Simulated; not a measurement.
# GaSiSb: the cost of one run

Program: an electronic-structure code. Level of theory: DFT PBE+D3(BJ), scalar-relativistic, plane waves, PAW. These are calculated values, not measurements.

8 further runs of the same task are left out: 8 set aside as unsound or not needed. Runs told in other sessions of the task aren't counted.

### 1 The structure to begin with

Symmetry: P3m1, No. 156, trigonal system. Conventional cell: a = 4.349 Å, b = 4.349 Å, c = 16.205 Å, α = 90.00°, β = 90.00°, γ = 120.00°. Ga (site symmetry 3m) is surrounded by 1 Si at 2.34 Å and 3 Sb at 2.61 Å. Sb (site symmetry 3m) is surrounded by 3 Ga at 2.61 Å. Around Si (site symmetry 3m) lie 1 Ga at 2.34 Å.

Coordinates:

```cif
data_structure
_symmetry_space_group_name_H-M 'P3m1'
_symmetry_Int_Tables_number 156
_cell_length_a 4.3492
_cell_length_b 4.3492
_cell_length_c 16.2051
_cell_angle_alpha 90.000
_cell_angle_beta 90.000
_cell_angle_gamma 120.000
_cell_volume 265.46
loop_
_atom_site_label
_atom_site_type_symbol
_atom_site_symmetry_multiplicity
_atom_site_Wyckoff_symbol
_atom_site_fract_x
_atom_site_fract_y
_atom_site_fract_z
_atom_site_occupancy
Ga1 Ga 1 b 0.33333 0.66667 0.29035 1
Sb1 Sb 1 c 0.66667 0.33333 0.24684 1
Si1 Si 1 b 0.33333 0.66667 0.43475 1
```

This is the geometry of the first run shown, built on a cell relaxed beforehand with the same method.

### 2 Plan of the line

Atoms count from 1 in the order of the input.

Si is moved over the surface cell; relaxed at each place: the height of the adsorbate's atoms; substrate rigid; the origin of the map has the adsorbate above Ga1.

First coordinate, position of Si3 along the first surface vector, from above Ga1: 9 values from 0.000 to 0.889, periodic. Second coordinate, position of Si3 along the second surface vector, from above Ga1: 9 values from 0.000 to 0.889, periodic.

Relaxed at each point: the height of the adsorbate's atoms; substrate rigid. Points are written as (first, second).

The two vectors of the plane (Å): (4.349, 0.000, 0.000); (-2.175, 3.767, 0.000).

### 3 Point (0/9, 0/9) of the map's two axes

input.yaml reads:

```yaml
crystal:
  lattice:
    - [4.3491655393, 0.0, 0.0]
    - [-2.1745827696, 3.7664878423, 0.0]
    - [0.0, 0.0, 16.2051452598]
  atoms:
    - { symbol: Ga, position: [0.3333333333, 0.6666666667, 0.2903488481] }
    - { symbol: Sb, position: [0.6666666667, 0.3333333333, 0.2468351833] }
    - { symbol: Si, position: [0.3333333333, 0.6666666667, 0.4347474303], spin: 2.0 }
basis:
  ecutwfc: 420
kpoints:
  mp_grid: { grid: [6, 6, 1] }
hamiltonian:
  xc: pbe
  pseudopotentials: { kind: paw, paw: { folder: soft_1 } }
  dispersion: d3bj
scf:
  occupations: { method: gaussian, width: 0.05 }
output:
  forces: true
  eigenvalues: true
  populations: true
magnetization:
  spin_polarized: true
relax:
  adjacent_minimum: "off"
  f_tol: 0.025
  max_steps: 16
  constraints: [{ sites: [0, 1] }, { sites: [2], fix: xy }]
efield:
  axis: 3
  dipole_correction: true
  ramp_width: 0.04
```

Run with:

```
$ dft run input.yaml --threads 1 --pin off --max-ram 3072MiB --backend cpu --events-out ev --progress --plain --runs-dir out
```

Q: Estimate wall time and peak memory on 1 thread of Intel Xeon 6975P-C (Granite Rapids), shared host.

About 23 s, with a peak of 0.52 GiB.
